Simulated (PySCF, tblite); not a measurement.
# C4H10B2GeO: geometry, infrared bands and NMR shifts

What infrared bands and NMR shifts should C4H10B2GeO (`BOB/C=[CH]/[GeH2][CH]=C`) show?

The runs use tblite 0.8.0 and PySCF 2.14.0, with density-fitted response routines of our own; the level of theory stands in each step. All values are computed, except where a source is named. Atoms are numbered from 0 throughout.

## (1) Starting geometry

18 atoms, charge 0, multiplicity 1; geometry from: force field or distance geometry start.

Bonds of the start (Å): B0–O1 1.48, O1–B2 1.48, B2–C3 1.59, C3–C4 1.32, C4–Ge5 1.93, Ge5–C6 1.92, C6–C7 1.35, B0–H8 1.19, B0–H9 1.18, B2–H10 1.17, C3–H11 1.09, C4–H12 1.07, Ge5–H13 1.54, Ge5–H14 1.57, C6–H15 1.07, C7–H16 1.10, C7–H17 1.08.

## (2) Relaxing the molecule with GFN2-xTB

The job: settings as JSON, then the geometry in Å.

```
{"job": {"kind": "relax", "xc": "GFN2-xTB", "basis": "xTB"}, "charge": 0, "multiplicity": 1}
B      4.048000     0.540200    -0.316000
O      3.180700    -0.174800    -1.285800
B      2.303500    -1.073100    -0.498400
C      1.146600    -0.331900     0.295600
C     -0.050800    -0.354300    -0.263700
Ge    -1.473100     0.535600     0.697300
C     -3.048100     0.591100    -0.401700
C     -4.118100    -0.046800     0.110800
H      3.911900     0.230000     0.825600
H      5.178800     0.652600    -0.648000
H      2.725800    -2.110200    -0.175200
H      1.333700     0.133300     1.263200
H     -0.244700    -0.821400    -1.207900
H     -1.692000    -0.275600     1.989400
H     -1.115400     2.036800     1.010400
H     -3.088100     1.094100    -1.345600
H     -3.940100    -0.514600     1.091000
H     -5.067200    -0.104700    -0.401900
```

The run is started by

```console
OMP_NUM_THREADS=1 python probes_run.py task.json out
```

This one command runs all jobs of the session in turn.

What it wrote:

```text
step      E/eV     max force
  0    -599.60166    3.847
  1    -600.15571    2.459
  2    -600.34776    5.135
  3    -600.58215    0.985
  4    -600.66814    0.769
  5    -600.80510    0.687
  6    -600.84850    0.625
  7    -600.93622    1.022
  8    -601.02762    1.130
  9    -601.15428    1.100
 10    -601.24240    1.031
 11    -601.34416    0.787
 12    -601.43763    0.648
 13    -601.50059    0.715
 14    -601.54125    0.553
 15    -601.56716    0.402
 16    -601.59554    0.450
 17    -601.62064    0.407
 18    -601.64230    0.423
 19    -601.65716    0.406
 20    -601.66861    0.340
 21    -601.68032    0.327
 22    -601.70116    0.274
 23    -601.71253    0.263
 24    -601.72366    0.256
 25    -601.73360    0.292
 26    -601.74603    0.315
 27    -601.75598    0.251
 28    -601.76401    0.216
 29    -601.77080    0.231
 30    -601.77761    0.290
 31    -601.78547    0.307
 32    -601.79253    0.246
 33    -601.79818    0.212
 34    -601.80340    0.184
 35    -601.81158    0.215
 36    -601.81837    0.243
 37    -601.82411    0.193
 38    -601.82818    0.200
 39    -601.83263    0.162
 40    -601.83713    0.153
 41    -601.84136    0.143
 42    -601.84483    0.174
 43    -601.84836    0.188
 44    -601.85147    0.128
 45    -601.85434    0.133
 46    -601.85657    0.112
 47    -601.85876    0.126
 48    -601.86068    0.095
 49    -601.86198    0.079
 50    -601.86284    0.075
 51    -601.86373    0.100
 52    -601.86498    0.127
 53    -601.86734    0.128
 54    -601.86922    0.107
 55    -601.87124    0.122
 56    -601.87283    0.098
 57    -601.87411    0.075
 58    -601.87505    0.063
 59    -601.87584    0.062
 60    -601.87667    0.095
 61    -601.87778    0.103
 62    -601.87922    0.105
 63    -601.88058    0.075
 64    -601.88145    0.073
 65    -601.88205    0.068
 66    -601.88279    0.079
 67    -601.88411    0.116
 68    -601.88631    0.149
 69    -601.88921    0.143
 70    -601.89226    0.175
 71    -601.89571    0.173
 72    -601.89987    0.156
 73    -601.90433    0.207
 74    -601.90670    0.253
 75    -601.91082    0.146
 76    -601.91333    0.116
 77    -601.91726    0.123
 78    -601.91959    0.143
 79    -601.92322    0.126
 80    -601.92532    0.147
 81    -601.92777    0.150
 82    -601.92983    0.140
 83    -601.93083    0.188
 84    -601.93305    0.076
 85    -601.93391    0.066
 86    -601.93450    0.078
 87    -601.93488    0.042
 88    -601.93528    0.042
 89    -601.93571    0.046
 90    -601.93616    0.053
 91    -601.93665    0.059
 92    -601.93708    0.050
 93    -601.93746    0.045
 94    -601.93783    0.048
 95    -601.93820    0.044
 96    -601.93857    0.042
 97    -601.93889    0.042
 98    -601.93917    0.042
 99    -601.93945    0.041
100    -601.93976    0.038
101    -601.94011    0.039
102    -601.94048    0.047
103    -601.94083    0.052
104    -601.94117    0.050
105    -601.94147    0.043
106    -601.94174    0.044
107    -601.94199    0.048
108    -601.94223    0.047
109    -601.94251    0.045
110    -601.94285    0.055
111    -601.94327    0.069
112    -601.94376    0.070
113    -601.94426    0.055
114    -601.94474    0.064
115    -601.94519    0.050
116    -601.94568    0.070
117    -601.94616    0.078
118    -601.94654    0.050
119    -601.94676    0.038
120    -601.94689    0.032
121    -601.94703    0.044
122    -601.94723    0.047
123    -601.94750    0.035
124    -601.94776    0.033
125    -601.94802    0.042
126    -601.94827    0.047
127    -601.94854    0.046
128    -601.94881    0.037
129    -601.94904    0.033
130    -601.94924    0.048
131    -601.94941    0.036
132    -601.94953    0.021
133    -601.94961    0.022
134    -601.94969    0.031
135    -601.94977    0.022
136    -601.94984    0.017
137    -601.94988    0.013
138    -601.94991    0.012
139    -601.94994    0.017
140    -601.94998    0.014
141    -601.95001    0.012
142    -601.95003    0.009
```

Step by step: (not every step is listed)

```tsv
step	energy from step 0 (eV)	largest force (eV/Å)
0	0.0000	3.8471
1	-0.5540	2.4586
2	-0.7461	5.1352
3	-0.9805	0.9851
4	-1.0665	0.7695
5	-1.2034	0.6872
6	-1.2468	0.6249
7	-1.3346	1.0220
8	-1.4260	1.1298
20	-2.0669	0.3396
32	-2.1909	0.2465
44	-2.2498	0.1282
56	-2.2712	0.0975
68	-2.2846	0.1489
80	-2.3237	0.1469
92	-2.3354	0.0499
104	-2.3395	0.0497
116	-2.3440	0.0700
128	-2.3471	0.0372
137	-2.3482	0.0135
138	-2.3483	0.0124
139	-2.3483	0.0171
140	-2.3483	0.0141
141	-2.3483	0.0116
142	-2.3484	0.0093
```

Distances of close pairs at the start and the end, largest changes first:

```tsv
bond	before (Å)	after (Å)	change (Å)
B0–O1	1.485	1.294	-0.190
O1–B2	1.482	1.302	-0.180
Ge5–H14	1.575	1.507	-0.068
Ge5–H13	1.541	1.506	-0.035
Ge5–C6	1.921	1.953	+0.032
C6–C7	1.347	1.323	-0.024
C7–H16	1.101	1.079	-0.021
C4–Ge5	1.933	1.953	+0.020
```

The next job starts from the end point, and lists it.

## (3) Infrared spectrum with GFN2-xTB

The job: settings as JSON, then the geometry in Å.

```
{"job": {"kind": "ir", "xc": "GFN2-xTB", "basis": "xTB"}, "charge": 0, "multiplicity": 1}
B      4.745020     0.175138    -0.156257
O      3.558160    -0.295931    -0.367547
B      2.352984    -0.756995    -0.543090
C      1.119235     0.013159     0.049103
C     -0.128954    -0.458524     0.069101
Ge    -1.657832     0.463366     0.861889
C     -3.214320     0.467984    -0.317903
C     -4.371015    -0.100975    -0.020644
H      5.337332    -0.150555     0.812520
H      5.226531     0.918460    -0.937683
H      2.201340    -1.764720    -1.140410
H      1.291863     0.988327     0.497160
H     -0.322041    -1.429940    -0.372041
H     -2.066898    -0.197318     2.152462
H     -1.241120     1.871041     1.200405
H     -3.099880     0.957808    -1.277527
H     -4.523741    -0.600490     0.923709
H     -5.215423    -0.093518    -0.694183
```

What it wrote:

```text
mode    cm-1     km/mol
  1      20.8      0.01
  2      40.5      0.04
  3      73.2      0.07
  4      76.4      0.13
  5     103.9      0.15
  6     159.6      0.55
  7     198.6      1.96
  8     214.6      0.39
  9     242.1      0.46
 10     268.0      3.31
 11     381.4     10.29
 12     413.3      6.19
 13     429.7     32.84
 14     494.4     53.75
 15     550.9     33.69
 16     630.0     29.59
 17     653.9    187.58
 18     686.0     20.06
 19     701.5    259.68
 20     786.4     37.73
 21     826.9    183.48
 22     880.4    110.19
 23     913.9     23.81
 24     947.3     47.43
 25     950.0     29.53
 26     990.0      3.73
 27     994.4     12.91
 28    1026.5     13.29
 29    1036.2     14.30
 30    1122.1    133.97
 31    1182.8     81.73
 32    1248.9      6.83
 33    1252.8      5.62
 34    1295.4     12.41
 35    1404.3      1.49
 36    1599.3    222.58
 37    1627.3    147.77
 38    1655.7      5.64
 39    1925.9    293.24
 40    1988.5    516.00
 41    2528.0    267.54
 42    2532.0    115.87
 43    2535.1    178.21
 44    2995.3     44.36
 45    3008.1     55.98
 46    3018.1     40.19
 47    3063.0     45.59
 48    3086.9     48.64
```

Which atoms move in the most intense modes:

```tsv
cm⁻¹	km/mol	atoms
654	187.6	C4 32 %, H13 14 %, H12 12 %
702	259.7	H13 39 %, H14 18 %, C4 16 %
827	183.5	H14 48 %, H13 48 %
1599	222.6	C3 30 %, C4 26 %, O1 23 %, B2 10 %
1926	293.2	H13 49 %, H14 49 %
1988	516.0	H14 49 %, H13 49 %
2528	267.5	H10 40 %, H8 34 %, H9 22 %
2535	178.2	H9 60 %, H8 29 %, B0 11 %
```

## (4) NMR shieldings: PBE0/pcSseg-1

Same as in step 3 but for these lines:

```diff
@@ -1,2 +1,2 @@
-{"job": {"kind": "ir", "xc": "GFN2-xTB", "basis": "xTB"}, "charge": 0, "multiplicity": 1}
+{"job": {"kind": "nmr", "xc": "PBE0", "basis": "pcSseg-1"}, "charge": 0, "multiplicity": 1}
 B      4.745020     0.175138    -0.156257
```

With the program's defaults for keys left out, this is: GIAO PBE0/pcSseg-1 NMR shielding, non-relativistic, gas phase.

What it wrote:

```text
coarse grid: 68400 points
cycle   1  E = -2359.3902613300  dE =  1.684e-01  |g| = 1.057e+00  |ddm| = 3.819e+00
cycle   2  E = -2359.2593853952  dE =  1.309e-01  |g| = 1.313e+00  |ddm| = 1.240e+00
cycle   3  E = -2359.5040301755  dE = -2.446e-01  |g| = 2.428e-01  |ddm| = 8.640e-01
cycle   4  E = -2359.5141369368  dE = -1.011e-02  |g| = 7.307e-02  |ddm| = 1.773e-01
cycle   5  E = -2359.5149413061  dE = -8.044e-04  |g| = 1.822e-02  |ddm| = 5.730e-02
cycle   6  E = -2359.5150183257  dE = -7.702e-05  |g| = 6.723e-03  |ddm| = 1.788e-02
cycle   7  E = -2359.5150290287  dE = -1.070e-05  |g| = 1.075e-03  |ddm| = 6.274e-03
cycle   8  E = -2359.5150293296  dE = -3.009e-07  |g| = 3.265e-04  |ddm| = 1.300e-03
final grid: 145216 points
cycle   9  E = -2359.5150663097  dE =  5.887e-09  |g| = 4.794e-04  |ddm| = 1.444e-03
cycle  10  E = -2359.5150662171  dE =  9.261e-08  |g| = 7.662e-04  |ddm| = 9.614e-04
cycle  11  E = -2359.5150663690  dE = -1.519e-07  |g| = 7.437e-05  |ddm| = 5.944e-04
cycle  12  E = -2359.5150663705  dE = -1.493e-09  |g| = 8.643e-06  |ddm| = 6.414e-05
cycle  13  E = -2359.5150663705  dE = -9.095e-12  |g| = 3.805e-06  |ddm| = 9.123e-06
converged SCF energy = -2359.5150663705

GIAO shielding tensors (ppm)
atom      isotropic    diamagn.    paramagn.     s11        s22        s33       span
  0 B       60.517     193.119    -132.602     14.405     55.701    111.446     97.041
  1 O       20.564     388.419    -367.855   -115.374     53.661    123.404    238.778
  2 B       66.154     198.401    -132.248     37.875     60.525    100.061     62.186
  3 C       24.995     258.801    -233.807    -96.503     19.902    151.586    248.089
  4 C       17.650     260.175    -242.525   -106.703     -5.275    164.928    271.631
  5 Ge    1458.689    2755.971   -1297.282   1391.776   1429.578   1554.713    162.937
  6 C       45.529     260.189    -214.660    -70.984     34.059    173.511    244.495
  7 C       44.166     251.754    -207.588    -79.476     52.587    159.387    238.863
  8 H       26.246      29.105      -2.859     25.840     26.268     26.630      0.789
  9 H       26.231      29.223      -2.992     25.864     26.274     26.554      0.689
 10 H       26.420      29.774      -3.355     24.871     25.780     28.608      3.738
 11 H       24.713      35.205     -10.492     19.486     24.150     30.503     11.018
 12 H       24.087      34.621     -10.534     20.034     23.885     28.342      8.308
 13 H       27.244      30.912      -3.668     21.389     22.630     37.713     16.324
 14 H       27.234      30.307      -3.073     21.157     22.715     37.829     16.672
 15 H       25.121      32.174      -7.054     23.088     24.033     28.240      5.152
 16 H       25.439      30.424      -4.985     21.463     24.441     30.413      8.950
 17 H       25.170      26.729      -1.559     21.875     24.486     29.148      7.273
```

It took 54 s on 1 thread of Arm Neoverse V1, shared host; peak memory 0.95 GiB.

Shifts follow as δ = σ(reference) − σ, with reference shieldings (ppm) from runs at the same level and on the same kind of geometry: 1H TMS 31.72, 13C TMS 186.9, 17O H2O 336.1, 11B BF3·OEt2 100.1, 73Ge GeMe4 1331. The references are single molecules in the gas phase, so shifts against H2O, NH3, PH3, H3PO4 or CFCl3 are not on the usual liquid scales and can be off by tens of ppm. Atoms listed in one row are averaged.

```tsv
atoms	environment	σ (ppm)	δ (ppm)
C4	alkene CH	17.6	169.3
C3	alkene CH	25.0	161.9
C7	terminal =CH2 carbon	44.2	142.8
C6	alkene CH	45.5	141.4
H12	hydrogen on an alkene CH	24.09	7.63
H11	hydrogen on an alkene CH	24.71	7.00
H15	hydrogen on an alkene CH	25.12	6.60
H17	hydrogen on a terminal =CH2 carbon	25.17	6.55
H16	hydrogen on a terminal =CH2 carbon	25.44	6.28
H8, H9	hydrogen on a boron bonded to O	26.24	5.48
H10	hydrogen on a boron bonded to C, O	26.42	5.30
H13, H14	hydrogen on a germanium bonded to 2 C	27.24	4.48
B0	boron bonded to O, 2 H	60.5	39.6
B2	boron bonded to C, O, H	66.2	33.9
O1	oxygen bonded to 2 B	20.6	315.5
Ge5	germanium bonded to 2 C, 2 H	1459	-128
```

The run also stored atomic charges by several schemes (e):

```tsv
atoms	Mulliken	IAO	Hirshfeld	ESP fit
B0	0.24	0.16	0.19	0.33
O1	-0.32	-0.30	-0.15	-0.19
B2	0.42	0.26	0.19	0.32
C3	-0.29	-0.27	-0.12	-0.27
C4	-0.43	-0.33	-0.11	-0.26
Ge5	0.61	0.64	0.34	0.40
C6	-0.50	-0.38	-0.13	-0.25
C7	-0.13	-0.28	-0.09	-0.36
```

Mayer bond orders: B0–O1 1.23, O1–B2 1.16, B2–C3 0.98, C3–C4 1.83, C4–Ge5 0.88, Ge5–C6 0.89, C6–C7 1.96.

Orbitals, density, ELF and potential are computed afterwards from the orbital file.

Frontier orbitals at PBE0/pcSseg-1, with the share of their density that lies nearest to each atom:

```tsv
orbital	energy (eV)	lies on
HOMO	-7.86	C6, C7 about 19 % each; C3, C4 about 13 % each
LUMO	-1.54	C4 27 %; B2 25 %; C3 16 %
```

ELF in a plane through or near 7 of the atoms.

Ten even steps from ' ' (0.00) to '@' (1.00):
```
                                                        
                                                        
                                                        
                            ..++++..                    
                            ++@@%%==                    
        ....          ==..  ==@@@@++..                  
      ::**++..      ==@@##  ::##==--::                  
      **@@@@==....  --@@@@......**==::....::..          
      **@@%%--==++  ::%%##--++..****==--::++==..        
      ++@@::..%%##::++==..####++--::##==++**++..        
      ..==..**==**==##%%--##::%%--==##****++**==..      
        ..::##%%%%==--%%==**++++..::++####--####--      
          ..++**==..::--  ++@@**    ==####++####--      
            ..  ::@@@@##  ==@@##    ::**++::----        
                ++@@@@@@  ..##--      ::::..            
                ##@@@@@@                                
                ::##%%--                                
                                                        
                                                        
                                                        
```
The map spans 15.8 Å across and 9.4 Å up, centred on the molecule. Atoms in the plane (x, y in Å): O1 (-3.6, -0.3), B2 (-2.4, -0.8), C3 (-1.1, 0.1), C4 (0.1, -0.3), Ge5 (1.7, 0.8), C7 (4.4, -0.3), H10 (-2.3, -2.0).

On the surface of density 0.002 e/bohr³ the electrostatic potential runs from -0.45 V near C6 to 1.06 V near B0.

## (5) Outcome

| quantity | value |
| --- | --- |
| strongest single infrared mode (GFN2-xTB) | 1988 cm⁻¹, 516 km/mol |
| zero-point energy (GFN2-xTB) | 78.3 kcal/mol |
| 13C shifts against TMS (PBE0/pcSseg-1) | 169.3, 161.9, 142.8, 141.4 ppm |
| 1H shifts against TMS (PBE0/pcSseg-1, means over atoms taken as alike) | 7.63, 7.00, 6.60, 6.55, 6.28, 5.48, 5.30, 4.48 ppm |
| 11B shifts against BF3·OEt2 (PBE0/pcSseg-1) | 39.6, 33.9 ppm |
| 17O shifts against H2O (PBE0/pcSseg-1) | 315.5 ppm |
| 73Ge shifts against GeMe4 (PBE0/pcSseg-1) | -128 ppm |
| surface potential, least and greatest | -0.45 V and 1.06 V |

**Reading.** Over 142 steps the energy fell by 2.348 eV; of the close pairs, B0–O1 changed most, 1.485 to 1.294 Å. No mode is imaginary among the 48: a minimum at this level. The strongest single mode, at 1988 cm⁻¹, moves mainly H14 and H13. Unscaled tight-binding wavenumbers are off by several per cent, some by more. Its intensities can rank the bands wrongly. At PBE0/pcSseg-1: The widest tensor belongs to C4: span 272 ppm, with a paramagnetic part of -243 ppm. At PBE0/pcSseg-1, counted by nearest atom on the grid, the HOMO lies on C6, C7 about 19 % each; C3, C4 about 13 % each, the LUMO on C4 27 %; B2 25 %. Spin-orbit coupling is left out, which matters for shieldings and couplings at and beside the heavy atoms.
